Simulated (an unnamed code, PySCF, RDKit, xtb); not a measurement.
# SiSbNH6S: a search for the lowest isomer, part 2 of 2

Only the formula SiSbNH6S is given. Aim: find the structure of lowest free energy at 600 K, then its properties.

xtb, the unnamed code and PySCF; isolated molecules.

## 11. c903a at CCSD(T)/def2-SVP

The input, input.yaml:

```yaml
crystal:
  periodic: [false, false, false]
  atoms:
    - {symbol: "N", position_ang: [-0.912938, 1.525588, 0.555314]}
    - {symbol: S, position_ang: [0.541534, -0.395062, 2.596509]}
    - {symbol: Sb, position_ang: [0.567066, -1.431968, 0.333539]}
    - {symbol: Si, position_ang: [-1.068975, 0.948384, 2.186975]}
    - {symbol: H, position_ang: [-1.747864, 1.763359, 0.026993]}
    - {symbol: H, position_ang: [-0.134203, 2.123814, 0.292342]}
    - {symbol: H, position_ang: [-0.995875, 1.976335, 3.271113]}
    - {symbol: H, position_ang: [-2.413227, 0.298498, 2.218155]}
    - {symbol: H, position_ang: [1.023927, -2.952954, 1.014383]}
    - {symbol: H, position_ang: [-1.089535, -1.910835, 0.365145]}
basis:
  gaussian: {orbitals: def2-SVP}
correlation: {method: ccsd_t, frozen_orbitals: {S: 5, "N": 1, Si: 5, H: 0, Sb: 4}}
```

The run is started by

```sh
$ dft run input.yaml --threads 2 --pin off --max-ram 4350MiB --events-out events.jsonl --progress --plain --runs-dir runs
```

The log of the run, shortened:

```text
Warning: RAYON_NUM_THREADS=2 ignored (pool sized by the plan → 2); use --threads N
Functional definition: HF
  name "HF"
[...]
1111 factors; integrals over basis functions are off by at most 1.1e-3 eV
[...]
mean field -26761.19728201 eV, -983.4558607227 hartree, gradient 7.1e-6 eV, S^2 0.000000; 0 other end points of the search recorded, 0 dependent functions left out
15 core orbitals not correlated: weight in the atoms' cores, before any rotation towards them, 1.000 or more for the frozen orbitals, at most 0.000 for the correlated occupied ones
reference -26761.19728201 eV, -983.4558607227 hartree; 18, 18 occupied and 73, 73 virtual orbitals, 1111 factors
second order -14.20190502 eV of doubles, -0.00000000 eV of singles
cycle   1  -15.21279854 eV  change    -1.0e0 eV  update   9.7e-2
[...]
cycle   9  -15.77217775 eV  change   -1.1e-5 eV  update   3.1e-5
perturbative correction -0.46629928 eV, -0.0171361827 hartree
Total energy: -26777.43575904 eV, -984.0526137468 hartree
```

Run time: 43 s. Hardware: 2 threads of AMD EPYC (Zen 3), shared host; peak memory 0.49 GiB.

## 12. The ranking

Energies in kcal/mol from c903b; G adds the thermal terms to the CCSD(T)/def2-SVP + MP2/def2-TZVPP - MP2/def2-SVP energy. The columns left of the relaxed level are at the tight-binding geometries.

```
label            SMILES     spin  GFN2-xTB  HF/STO-3G  r2SCAN-D4/def2-SVP  r2SCAN-D4/def2-SVP, relaxed  HF/def2-SVP  MP2/def2-SVP  CCSD(T)/def2-SVP + MP2/def2-TZVPP - MP2/def2-SVP    G  share at equilibrium     T1
c903b  N[SiH2][S][SbH2]  singlet       0.0        0.0                 0.0                          0.0          0.0           0.0                                               0.0  0.0                74.2 %  0.011
c903a  N[SiH2][S][SbH2]  singlet      -0.9       -2.0                -1.6                          0.2          0.9           0.0                                               0.9  1.3                25.7 %  0.011
c795a  N[SiH2][SbH][SH]  singlet      13.1       -0.7                 5.3                          8.0         10.1           9.5                                               9.7  8.6                 0.1 %  0.011
```

Lowest found: c903b, `N[SiH2][S][SbH2]`, a singlet of point group Cs. Bond lengths: S2–Sb3 2.459 Å, N1–Si4 1.724 Å, S2–Si4 2.167 Å, N1–H5 1.016 Å, N1–H6 1.016 Å, Si4–H7 1.492 Å, Si4–H8 1.492 Å, Sb3–H9 1.726 Å, Sb3–H10 1.726 Å. Some angles: Sb3–S2–Si4 99.8°, N1–Si4–S2 112.7°, S2–Sb3–H9 95.4°, S2–Sb3–H10 95.4°, N1–Si4–H7 108.1°, N1–Si4–H8 108.1°, S2–Si4–H7 108.7°, S2–Si4–H8 108.7°, Si4–N1–H5 119.2°, Si4–N1–H6 119.2°.

```xyz
10

N    -2.1767   -0.4194    1.8992
S    -0.0712   -2.7108    2.8316
Sb    2.3318   -2.5085    3.3119
Si   -0.5185   -0.6562    2.3085
H    -2.5341   -0.8115    1.0324
H    -2.8812   -0.4814    2.6290
H    -0.2001    0.2152    3.4773
H     0.3099   -0.2717    1.1284
H     2.1884   -1.0650    4.2469
H     2.6924   -1.5454    1.9259
```

## 13. Density, orbitals and dipole (PBE0/def2-TZVPD)

The input, input.yaml:

```yaml
crystal:
  periodic: [false, false, false]
  atoms:
    - symbol: N
      position_ang: [-2.176745, -0.419426, 1.899197]
    - symbol: S
      position_ang: [-0.071241, -2.710767, 2.831648]
    - symbol: Sb
      position_ang: [2.331766, -2.508514, 3.311884]
    - symbol: Si
      position_ang: [-0.518531, -0.656194, 2.308543]
    - symbol: H
      position_ang: [-2.534111, -0.811530, 1.032434]
    - symbol: H
      position_ang: [-2.881200, -0.481363, 2.629019]
    - symbol: H
      position_ang: [-0.200112, 0.215212, 3.477341]
    - symbol: H
      position_ang: [0.309862, -0.271729, 1.128384]
    - symbol: H
      position_ang: [2.188381, -1.064982, 4.246885]
    - symbol: H
      position_ang: [2.692411, -1.545390, 1.925920]
basis:
  gaussian: {orbitals: def2-TZVPD}
hamiltonian: {xc: pbe0}
output: {forces: true, orbitals: {seedname: orbitals}}
```

The run is started by

```sh
$ dft run input.yaml --threads 2 --pin off --max-ram 4350MiB --events-out events.jsonl --progress --plain --runs-dir runs
```

The log of the run, shortened:

```text
Warning: RAYON_NUM_THREADS=2 ignored (pool sized by the plan → 2); use --threads N
Functional definition: PBE0
  name "PBE0"
[...]
1579 factors; their error is unknown
[...]
mean field -26832.91149638 eV, -986.0913094915 hartree, gradient 3.8e-5 eV, S^2 0.000000; 0 other end points of the search recorded, 0 dependent functions left out
[...]
reference -26832.91154238 eV, -986.0913111818 hartree; 33, 33 occupied and 203, 203 virtual orbitals, 1579 factors
[...]
Atom 5 at    -2.881200    -0.481363     2.629019 Å, force     0.238816     0.024966    -0.235776 eV/Å
Atom 6 at    -0.200112     0.215212     3.477341 Å, force    -0.040415    -0.101380    -0.102698 eV/Å
Atom 7 at     0.309862    -0.271729     1.128384 Å, force    -0.085913    -0.057629     0.108307 eV/Å
Atom 8 at     2.188381    -1.064982     4.246885 Å, force     0.013443    -0.138334    -0.050252 eV/Å
Atom 9 at     2.692411    -1.545390     1.925920 Å, force    -0.018901    -0.107276     0.099921 eV/Å
Dipole moment:     0.015734     0.011261     0.001031 e Å
```

Wall time 40 s (2 threads of AMD EPYC (Zen 3), shared host); peak memory 0.76 GiB.

## 14. Frequencies after a tight-binding relaxation (GFN2-xTB)

The input, start.xyz:

```xyz
10
c903b
N     -2.176745    -0.419426     1.899197
S     -0.071241    -2.710767     2.831648
Sb     2.331766    -2.508514     3.311884
Si    -0.518531    -0.656194     2.308543
H     -2.534111    -0.811530     1.032434
H     -2.881200    -0.481363     2.629019
H     -0.200112     0.215212     3.477341
H      0.309862    -0.271729     1.128384
H      2.188381    -1.064982     4.246885
H      2.692411    -1.545390     1.925920
```

The run is started by

```sh
$ xtb start.xyz --gfn 2 --ohess tight
```

The log of the run, shortened:

```text
[...]
         ::                     SUMMARY                     ::
         :::::::::::::::::::::::::::::::::::::::::::::::::::::
         :: total energy             -13.226423096420 Eh    ::
         :: gradient norm              0.000146173935 Eh/a0 ::
         :: HOMO-LUMO gap              3.650727593414 eV    ::
         ::.................................................::
         :: SCC energy               -13.316986970325 Eh    ::
         :: -> isotropic ES            0.046160252972 Eh    ::
         :: -> anisotropic ES          0.000636050639 Eh    ::
         :: -> anisotropic XC          0.003496934911 Eh    ::
         :: -> dispersion             -0.008380430630 Eh    ::
         :: repulsion energy           0.090563873905 Eh    ::
         :: add. restraining           0.000000000000 Eh    ::
         :: total charge               0.000000000000 e     ::
         :::::::::::::::::::::::::::::::::::::::::::::::::::::
[...]
          | TOTAL ENERGY              -13.226423096425 Eh   |
          | TOTAL ENTHALPY            -13.161820130400 Eh   |
          | TOTAL FREE ENERGY         -13.205704687920 Eh   |
          | GRADIENT NORM               0.000146147627 Eh/α |
[...]
```

## 15. Electronic excitations (TD-PBE0/def2-SVPD)

An in-house driver calls PySCF's response routines at TD-PBE0/def2-SVPD; it has no typed input.

The log of the run:

```text
coarse grid: 40712 points
cycle   1  E = -981.0523184368  dE = -2.091e+01  |g| = 3.510e+00  |ddm| = 1.410e+01
cycle   2  E = -865.2562737740  dE =  1.158e+02  |g| = 1.192e+01  |ddm| = 5.983e+01
cycle   3  E = -984.9081930890  dE = -1.197e+02  |g| = 1.494e+00  |ddm| = 5.904e+01
cycle   4  E = -985.5646152489  dE = -6.564e-01  |g| = 8.634e-01  |ddm| = 3.668e+00
cycle   5  E = -985.7737631461  dE = -2.091e-01  |g| = 2.200e-01  |ddm| = 1.489e+00
cycle   6  E = -985.7833097135  dE = -9.547e-03  |g| = 8.840e-02  |ddm| = 4.527e-01
cycle   7  E = -985.7857452214  dE = -2.436e-03  |g| = 2.578e-02  |ddm| = 1.866e-01
cycle   8  E = -985.7859249569  dE = -1.797e-04  |g| = 6.303e-03  |ddm| = 5.452e-02
cycle   9  E = -985.7859418439  dE = -1.689e-05  |g| = 2.340e-03  |ddm| = 1.554e-02
cycle  10  E = -985.7859434784  dE = -1.634e-06  |g| = 1.011e-03  |ddm| = 6.136e-03
final grid: 80944 points
cycle  11  E = -985.7859331718  dE =  2.826e-07  |g| = 1.429e-03  |ddm| = 7.254e-03
cycle  12  E = -985.7859323050  dE =  8.668e-07  |g| = 2.105e-03  |ddm| = 6.628e-03
cycle  13  E = -985.7859339169  dE = -1.612e-06  |g| = 7.199e-05  |ddm| = 4.038e-03
cycle  14  E = -985.7859339185  dE = -1.591e-09  |g| = 1.302e-05  |ddm| = 1.508e-04
cycle  15  E = -985.7859339185  dE = -4.388e-11  |g| = 5.571e-06  |ddm| = 3.331e-05
converged SCF energy = -985.7859339185

Static polarisability (au): isotropic 104.176, principal 83.778 93.594 135.156

Singlet excitations
state   eV       nm        f      main configurations
  1   4.3671    283.9   0.00353   H->L 0.99
  2   5.0100    247.5   0.10592   H-1->L 0.91
  3   5.7005    217.5   0.00440   H->L+1 0.74, H-2->L 0.17
  4   5.7846    214.3   0.00884   H-2->L 0.77, H->L+1 0.15
  5   5.8758    211.0   0.00187   H->L+2 0.95
  6   6.1558    201.4   0.01157   H->L+3 0.57, H-1->L+1 0.39
  7   6.2290    199.0   0.02948   H-1->L+1 0.55, H->L+3 0.41
  8   6.2633    198.0   0.08769   H-1->L+2 0.78, H-3->L 0.15

Triplet excitations (Tamm-Dancoff, eV): 3.9609 4.1548 5.0736
```

The roots found:

```csv
excited state,energy (eV),strength
1,4.367,0.0035
2,5.010,0.1059
3,5.700,0.0044
4,5.785,0.0088
5,5.876,0.0019
6,6.156,0.0116
7,6.229,0.0295
8,6.263,0.0877
```

## 16. The cation at the same geometry (PBE0/def2-TZVPD)

The input, input.yaml:

```yaml
basis:
  gaussian:
    orbitals: def2-TZVPD
crystal:
  periodic: [false, false, false]
  atoms:
    - {symbol: "N", position_ang: [-2.176745, -0.419426, 1.899197]}
    - {symbol: S, position_ang: [-0.071241, -2.710767, 2.831648]}
    - {symbol: Sb, position_ang: [2.331766, -2.508514, 3.311884]}
    - {symbol: Si, position_ang: [-0.518531, -0.656194, 2.308543]}
    - {symbol: H, position_ang: [-2.534111, -0.811530, 1.032434]}
    - {symbol: H, position_ang: [-2.881200, -0.481363, 2.629019]}
    - {symbol: H, position_ang: [-0.200112, 0.215212, 3.477341]}
    - {symbol: H, position_ang: [0.309862, -0.271729, 1.128384]}
    - {symbol: H, position_ang: [2.188381, -1.064982, 4.246885]}
    - {symbol: H, position_ang: [2.692411, -1.545390, 1.925920]}
total_charge: 1
magnetization:
  spin_polarized: true
  initial_magnetization: 1
hamiltonian:
  xc: pbe0
```

The run is started by

```sh
$ dft run input.yaml --threads 2 --pin off --max-ram 4350MiB --events-out events.jsonl --progress --plain --runs-dir runs
```

The log of the run, shortened:

```text
Warning: RAYON_NUM_THREADS=2 ignored (pool sized by the plan → 2); use --threads N
Functional definition: PBE0
  name "PBE0"
[...]
1579 factors; their error is unknown
[...]
mean field -26823.97393489 eV, -985.7628601645 hartree, gradient 2.5e-6 eV, S^2 0.756804; 5 other end points of the search recorded, 0 dependent functions left out
reference -26823.97397912 eV, -985.7628617901 hartree; 33, 32 occupied and 203, 204 virtual orbitals, 1579 factors
Total energy: -26823.97397912 eV, -985.7628617901 hartree
```

Run time: 4.7 min. Hardware: 2 threads of AMD EPYC (Zen 3), shared host; peak memory 1.4 GiB.

Difference from the parent: 8.94 eV.

## 17. The anion at the same geometry (PBE0/def2-TZVPD)

input.yaml, as its differences from that of step 16:

```diff
@@ -1,4 +1 @@
-basis:
-  gaussian:
-    orbitals: def2-TZVPD
 crystal:
@@ -6,3 +3,3 @@
   atoms:
-    - {symbol: "N", position_ang: [-2.176745, -0.419426, 1.899197]}
+    - {symbol: N, position_ang: [-2.176745, -0.419426, 1.899197]}
     - {symbol: S, position_ang: [-0.071241, -2.710767, 2.831648]}
@@ -16,3 +13,6 @@
     - {symbol: H, position_ang: [2.692411, -1.545390, 1.925920]}
-total_charge: 1
+basis:
+  gaussian:
+    orbitals: def2-TZVPD
+total_charge: -1
 magnetization:
@@ -21,2 +21,4 @@
 hamiltonian:
-  xc: pbe0
+  xc: {name: PBE0}
+scf:
+  lower_state_search: off
```

The run is started by

```sh
$ dft run input.yaml --threads 2 --pin off --max-ram 4350MiB --events-out events.jsonl --progress --plain --runs-dir runs
```

The log of the run, shortened:

```text
Warning: RAYON_NUM_THREADS=2 ignored (pool sized by the plan → 2); use --threads N
Functional definition: PBE0
  name "PBE0"
[...]
1579 factors; their error is unknown
[...]
mean field -26832.85177538 eV, -986.0891147849 hartree, gradient 6.0e-6 eV, S^2 0.753190; 0 other end points of the search recorded, 0 dependent functions left out
reference -26832.85182707 eV, -986.0891166845 hartree; 34, 33 occupied and 202, 203 virtual orbitals, 1579 factors
Total energy: -26832.85182707 eV, -986.0891166845 hartree
Checks for a lower state left out: stability, starts, cluster_reference, orbital_swaps, neighbouring_geometries, increment
```

Wall time 36 s (2 threads of AMD EPYC (Zen 3), shared host); peak memory 0.84 GiB.

Parent less the species with the added electron: -0.06 eV. The extra electron isn't bound at this geometry, so the number measures the basis, not the molecule.

## 18. The triplet at the same geometry (PBE0/def2-TZVPD)

input.yaml, as its differences from that of step 17:

```diff
@@ -14,11 +14,4 @@
 basis:
-  gaussian:
-    orbitals: def2-TZVPD
-total_charge: -1
-magnetization:
-  spin_polarized: true
-  initial_magnetization: 1
-hamiltonian:
-  xc: {name: PBE0}
-scf:
-  lower_state_search: off
+  gaussian: {orbitals: def2-TZVPD}
+magnetization: {spin_polarized: true, initial_magnetization: 2}
+hamiltonian: {xc: pbe0}
```

The run is started by

```sh
$ dft run input.yaml --threads 2 --pin off --max-ram 4350MiB --events-out events.jsonl --progress --plain --runs-dir runs
```

The log of the run, shortened:

```text
Warning: RAYON_NUM_THREADS=2 ignored (pool sized by the plan → 2); use --threads N
Functional definition: PBE0
  name "PBE0"
[...]
1579 factors; their error is unknown
[...]
mean field -26828.82778108 eV, -985.9412357222 hartree, gradient 9.9e-6 eV, S^2 2.008714; 5 other end points of the search recorded, 0 dependent functions left out
reference -26828.82783316 eV, -985.9412376360 hartree; 34, 32 occupied and 202, 204 virtual orbitals, 1579 factors
Total energy: -26828.82783316 eV, -985.9412376360 hartree
```

Wall time 4.1 min (2 threads of AMD EPYC (Zen 3), shared host); peak memory 1.4 GiB.

It lies 4.08 eV above the singlet.

## 19. Results

The summary covers parts 1 to 2.

| quantity | value |
| --- | --- |
| lowest structure found | N[SiH2][S][SbH2], singlet, Cs |
| next finalist | N[SiH2][S][SbH2], singlet, 1.3 kcal/mol higher in G |
| share at equilibrium, among the finalists | 74.2 % |
| funnel | 114 starts, 110 minima at GFN2-xTB, 19 screening runs, 6 relaxed, 3 ranked |
| harmonic wavenumbers, lowest and highest (r2SCAN-D4/def2-SVP) | 55 and 3670 cm⁻¹ |
| rotational constants, same geometry | 0.2621, 0.02682, 0.02486 cm⁻¹ |
| dipole moment (PBE0/def2-TZVPD) | 0.09 D |
| HOMO energy (PBE0/def2-TZVPD) | -7.12 eV |
| LUMO energy (PBE0/def2-TZVPD) | -1.37 eV |
| HOMO–LUMO gap (PBE0/def2-TZVPD) | 5.75 eV |
| lowest excitation (TD-PBE0/def2-SVPD) | 4.37 eV (f = 0.004) |
| strongest of the states computed, same level | 5.01 eV (f = 0.106) |
| lowest triplet excitation, same level, Tamm-Dancoff | 3.96 eV |
| vertical ionisation energy | 8.94 eV |
| vertical electron affinity | -0.06 eV (unbound: the value depends on the basis) |
| vertical triplet less singlet | +4.08 eV |

The search ends on `N[SiH2][S][SbH2]`. The next finalist is drawn with the same bonds. At 1.3 kcal/mol the two aren't resolved. GFN2-xTB, HF/STO-3G, r2SCAN-D4/def2-SVP, r2SCAN-D4/def2-SVP, relaxed, HF/def2-SVP and MP2/def2-SVP already put its bonding pattern lowest among the structures in one piece. Spin-orbit coupling, which matters for elements this heavy, is left out. 4 minima inside the window were never screened. The search is not exhaustive (a finite list of starts, one conformer a finalist), so a lower isomer can't be ruled out. Patterns outside the rules of the enumeration were met only by chance.
